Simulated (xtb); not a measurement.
# GFN0-xTB run of C2H10NSi2 (SMILES CC[SiH2][SiH2][NH])

What is the energy change on altering one bond length of C2H10NSi2 at GFN0-xTB? 

The results are computed with xtb 6.7.1.

11 further runs of the same task are left out: 11 set aside as unsound or not needed.

### 1 Starting point

C2H10NSi2 has 15 atoms, charge 0, and is taken as a doublet. As SMILES, `CC[SiH2][SiH2][NH]`. The shape is that of a GFN2-xTB optimisation. This is one conformer, not always the lowest.

Bond lengths: C1–C2 1.525 Å, C2–Si3 1.895 Å, Si3–Si4 2.408 Å, Si4–N5 1.638 Å, C1–H6 1.088 Å, C1–H7 1.088 Å, C1–H8 1.089 Å, C2–H9 1.091 Å, C2–H10 1.092 Å, Si3–H11 1.468 Å, Si3–H12 1.465 Å, Si4–H13 1.473 Å, Si4–H14 1.463 Å, N5–H15 1.008 Å. Some angles: C1–C2–Si3 112.8°, C2–Si3–Si4 107.0°, Si3–Si4–N5 101.2°, C1–C2–H9 109.5°, C1–C2–H10 109.2°, Si3–C2–H9 109.2°, Si3–C2–H10 109.7°, C2–C1–H6 110.7°, C2–C1–H7 110.8°, C2–C1–H8 110.8°.

### 2 Energy and gradient at GFN0-xTB

File mol.xyz:

```xyz
15

C      2.26370000    -0.63985000     0.68715000
C      0.74872000    -0.47000000     0.72807000
Si     0.02564000     0.06701000    -0.93938000
Si    -2.34035000     0.37640000    -0.61348000
N     -2.35358000     1.44088000     0.63159000
H      2.74858000     0.29447000     0.41390000
H      2.54898000    -1.39382000    -0.04327000
H      2.64389000    -0.94816000     1.65981000
H      0.48495000     0.26711000     1.48763000
H      0.29005000    -1.40981000     1.04162000
H      0.24577000    -0.95898000    -1.96564000
H      0.63658000     1.30607000    -1.42646000
H     -2.78812000     0.57733000    -2.00227000
H     -2.77322000    -0.94961000    -0.17149000
H     -2.38159000     2.44095000     0.51222000
```

Started as:

```
$ xtb mol.xyz --gfn 0 --grad -c 0 -u 1 > run.log
```

The log of the run:

```text
* xtb version 6.7.1
[...]
          :  # basis functions                  52          :
[...]
          :  # electrons                        31          :
[...]
 Zeroth order Hamiltonian       ...        0 min,  0.001 sec ( 10.093%)
[...]
         ::                     SUMMARY                     ::
         :::::::::::::::::::::::::::::::::::::::::::::::::::::
         :: total energy             -16.350346148587 Eh    ::
         :: gradient norm              0.043420100309 Eh/a0 ::
         :: HOMO-LUMO gap              3.067952813399 eV    ::
         ::.................................................::
         :: H0 energy                -16.395638959985 Eh    ::
         :: repulsion energy           0.221235148506 Eh    ::
         :: electrostat energy        -0.171724238391 Eh    ::
         :: -> Gsolv                   0.000000000000 Eh    ::
         ::    -> Gsasa                0.000000000000 Eh    ::
         ::    -> Gshift               0.000000000000 Eh    ::
         :: dispersion energy         -0.004218098717 Eh    ::
         :: short-range corr.         -0.000000000000 Eh    ::
         :: add. restraining           0.000000000000 Eh    ::
         :: total charge               0.000000000000 e     ::
         :::::::::::::::::::::::::::::::::::::::::::::::::::::
[...]
        16        1.0000           -0.3648717              -9.9287 (HOMO)
        17                         -0.2521265              -6.8607 (LUMO)
[...]
     #   Z          covCN         q      C6AA      α(0)
     1   6 C        3.766    -0.306    30.059     7.909
     2   6 C        3.699    -0.383    32.371     8.231
     3  14 Si       3.628     0.439   139.961    21.906
     4  14 Si       3.558     0.638   134.111    21.516
     5   7 N        1.682    -1.126    62.473    11.717
     6   1 H        0.925     0.118     1.633     1.999
     7   1 H        0.925     0.114     1.661     2.015
     8   1 H        0.925     0.123     1.589     1.971
     9   1 H        0.924     0.171     1.257     1.753
    10   1 H        0.924     0.136     1.492     1.910
    11   1 H        0.917    -0.106     5.784     3.762
    12   1 H        0.918    -0.089     5.205     3.568
    13   1 H        0.916    -0.118     6.226     3.903
    14   1 H        0.918    -0.072     4.678     3.383
[...]
     #   Z sym  total        # sym  WBO       # sym  WBO       # sym  WBO
 ---------------------------------------------------------------------------
     1   6 C    3.979 --     2 C    1.015     8 H    0.980     6 H    0.977
                             7 H    0.977
     2   6 C    3.923 --     1 C    1.015    10 H    0.950     9 H    0.950
                             3 Si   0.941
     3  14 Si   3.471 --     2 C    0.941    11 H    0.871    12 H    0.871
                             4 Si   0.565
     4  14 Si   3.854 --     5 N    1.440    14 H    0.871    13 H    0.869
                             3 Si   0.565
     5   7 N    2.468 --     4 Si   1.440    15 H    0.954
     6   1 H    0.983 --     1 C    0.977
     7   1 H    0.983 --     1 C    0.977
     8   1 H    0.984 --     1 C    0.980
     9   1 H    0.987 --     2 C    0.950
[...]
          | TOTAL ENERGY              -16.350346148587 Eh   |
          | GRADIENT NORM               0.043420100309 Eh/α |
          | HOMO-LUMO GAP               3.067952813399 eV   |
           -------------------------------------------------
[...]
```

Standard error:

```text
normal termination of xtb
```

Wall time 0.042 s (1 thread of Intel Xeon Platinum 8259CL at 2.50GHz (Skylake/Cascade Lake), shared host).

### 3 The distorted shape at the same level

File start.xyz:

```xyz
15

C      2.021260    -1.107010     0.823775
C      0.506280    -0.937160     0.864695
Si    -0.216800    -0.400150    -0.802755
Si    -2.582790    -0.090760    -0.476855
N     -2.596020     0.973720     0.768215
H      2.748580     0.294470     0.413900
H      2.306540    -1.860980     0.093355
H      2.401450    -1.415320     1.796435
H      0.242510    -0.200050     1.624255
H      0.047610    -1.876970     1.178245
H      0.003330    -1.426140    -1.829015
H      0.394140     0.838910    -1.289835
H     -3.030560     0.110170    -1.865645
H     -3.015660    -1.416770    -0.034865
H     -2.624030     1.973790     0.648845
```

Started as:

```
$ xtb start.xyz --gfn 0 --chrg 0 --uhf 1 --grad | tee xtb.out
```

The log of the run, cut to the lines that bear on the results:

```text
* xtb version 6.7.1
[...]
          :  # basis functions                  52          :
[...]
          :  # electrons                        31          :
[...]
 Zeroth order Hamiltonian       ...        0 min,  0.001 sec ( 10.510%)
[...]
         ::                     SUMMARY                     ::
         :::::::::::::::::::::::::::::::::::::::::::::::::::::
         :: total energy             -16.286682015428 Eh    ::
         :: gradient norm              0.095709576748 Eh/a0 ::
         :: HOMO-LUMO gap              2.602120716037 eV    ::
         ::.................................................::
         :: H0 energy                -16.310750500728 Eh    ::
         :: repulsion energy           0.202113957654 Eh    ::
         :: electrostat energy        -0.173541768137 Eh    ::
         :: -> Gsolv                   0.000000000000 Eh    ::
         ::    -> Gsasa                0.000000000000 Eh    ::
         ::    -> Gshift               0.000000000000 Eh    ::
         :: dispersion energy         -0.004503704217 Eh    ::
         :: short-range corr.         -0.000000000000 Eh    ::
         :: add. restraining           0.000000000000 Eh    ::
         :: total charge              -0.000000000000 e     ::
         :::::::::::::::::::::::::::::::::::::::::::::::::::::
[...]
        16        1.0000           -0.3648523              -9.9281 (HOMO)
        17                         -0.2692261              -7.3260 (LUMO)
[...]
          | TOTAL ENERGY              -16.286682015428 Eh   |
          | GRADIENT NORM               0.095709576748 Eh/α |
          | HOMO-LUMO GAP               2.602120716037 eV   |
           -------------------------------------------------
[...]
```

Standard error:

```text
normal termination of xtb
```

It took 0.046 s on 1 thread of Intel Xeon Platinum 8259CL at 2.50GHz (Skylake/Cascade Lake), shared host.

### 4 Results

At GFN0-xTB:

```
                                                         quantity          value
                                        first shape: total energy   -16.35035 Eh
                                       first shape: dipole moment         7.67 D
                         first shape: HOMO energy (partly filled)       -9.93 eV
                                         first shape: LUMO energy       -6.86 eV
                                   first shape: dispersion energy  -11.07 kJ/mol
                            first shape: largest force on an atom     1.686 eV/Å
                      first shape: mean polarisability (D4 model)     96.5 bohr³
                                    distorted shape: total energy   -16.28668 Eh
                                   distorted shape: dipole moment         7.61 D
                     distorted shape: HOMO energy (partly filled)       -9.93 eV
                                     distorted shape: LUMO energy       -7.33 eV
                               distorted shape: dispersion energy  -11.82 kJ/mol
                        distorted shape: largest force on an atom     3.770 eV/Å
                  distorted shape: mean polarisability (D4 model)    100.7 bohr³
energy change with the C1–H6 bond stretched from 1.088 to 1.631 Å       1.732 eV
```

**Reading.** With the C1–H6 bond stretched from 1.088 to 1.631 Å the energy rises by 1.73 eV (167 kJ/mol). The first shape isn't relaxed at this level, so the change isn't measured from a minimum. The largest force (first shape) is 1.69 eV/Å: the shape isn't a stationary point for this species at this level.
